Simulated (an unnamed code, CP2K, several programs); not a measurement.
Energy against volume for an ordered 6-atom cell of Ba2ZnTe3 on the rocksalt lattice (I4/mmm), at fixed shape and fractional coordinates, computed by several methods (PBE and r2SCAN, where shown, with plane waves in the unnamed code); the cell shown is that of r2SCAN. With free coordinates or axes held, a curve is too stiff, and on another method's shape its minimum isn't the method's own volume. Space group I4/mmm (No. 139), tetragonal; a = 4.911 Å, c = 19.103 Å in the conventional setting, 38.39 Å³ an atom. Ba is surrounded by 6 Te at 3.17–3.62 Å; Te is surrounded by 1 Zn at 2.76 Å and 5 Ba at 3.50–3.62 Å; Te is surrounded by 2 Ba at 3.17 Å and 4 Zn at 3.47 Å; Zn is surrounded by 6 Te at 2.76–3.47 Å. The calculation is spin-unpolarised, and the structure need not be a phase that has been made. Energies count from each curve's lowest point; fits are third-order Birch-Murnaghan.

```xyz
6
Lattice="-2.4555 2.4555 9.5514 2.4555 -2.4555 9.5514 2.4555 2.4555 -9.5514" Properties=species:S:1:pos:R:3 pbc="T T T"
Ba    0.0000    0.0000   15.9318
Te    0.0000    0.0000   12.3071
Ba    0.0000    0.0000    3.1710
Te    0.0000    0.0000    0.0000
Zn    0.0000    0.0000    9.5514
Te    0.0000    0.0000    6.7958
```

light PBE (260 eV, its own mesh), on the shape of the cell shown:
```tsv
V (Å³/atom)	E (meV/atom)
35.321	41.09
36.856	12.64
38.392	0.00
39.928	9.19
41.463	16.57
42.999	39.36
```
The points scatter about a smooth fit, as a low cutoff and a light mesh can make them, so no fit is quoted.

Problem. PBE, on the shape of its own relaxed cell, gives
```csv
V (Å³/atom),E (meV/atom)
36.411,14.89
37.573,3.52
38.735,0.00
39.898,3.12
41.060,11.86
```
What equilibrium volume and bulk modulus follow?

Solution. V₀ = 38.74 Å³ an atom and B₀ = 30 GPa.

PBE/DZVP (CP2K), on the shape of the cell shown:
```csv
V (Å³/atom),E (meV/atom)
33.785,110.59
36.088,33.90
38.392,2.16
40.695,0.00
42.999,19.98
```
V₀ = 39.66 Å³ an atom and B₀ = 30 GPa.

PBE/SZV (CP2K), on the shape of the cell shown:
```csv
V (Å³/atom),E (meV/atom)
33.785,325.88
36.088,172.61
38.392,78.27
40.695,24.19
42.999,0.00
```
This method gives a far smaller gap than DFT, or none.
The lowest point is an end point, so the minimum isn't bracketed.

Problem. r2SCAN, on the shape of its own relaxed cell, gives
```tsv
V (Å³/atom)	E (meV/atom)
36.088	16.61
37.240	3.99
38.392	0.00
39.544	3.32
40.695	12.83
```
What equilibrium volume and bulk modulus follow?

Solution. V₀ = 38.41 Å³ an atom and B₀ = 34 GPa.

Spin-orbit coupling is left out, which matters wherever the heavy atoms make up the band edges.

Wall-clock times with 6 atoms in the input, where recorded: PBE single point in the unnamed code (11 runs), 3.6 to 13 s each; r2SCAN single point in the unnamed code (5 runs), 22 to 25 s each. They ran on 2 threads of Arm Neoverse V1. The hosts were shared with other jobs. The unnamed code was a development build.
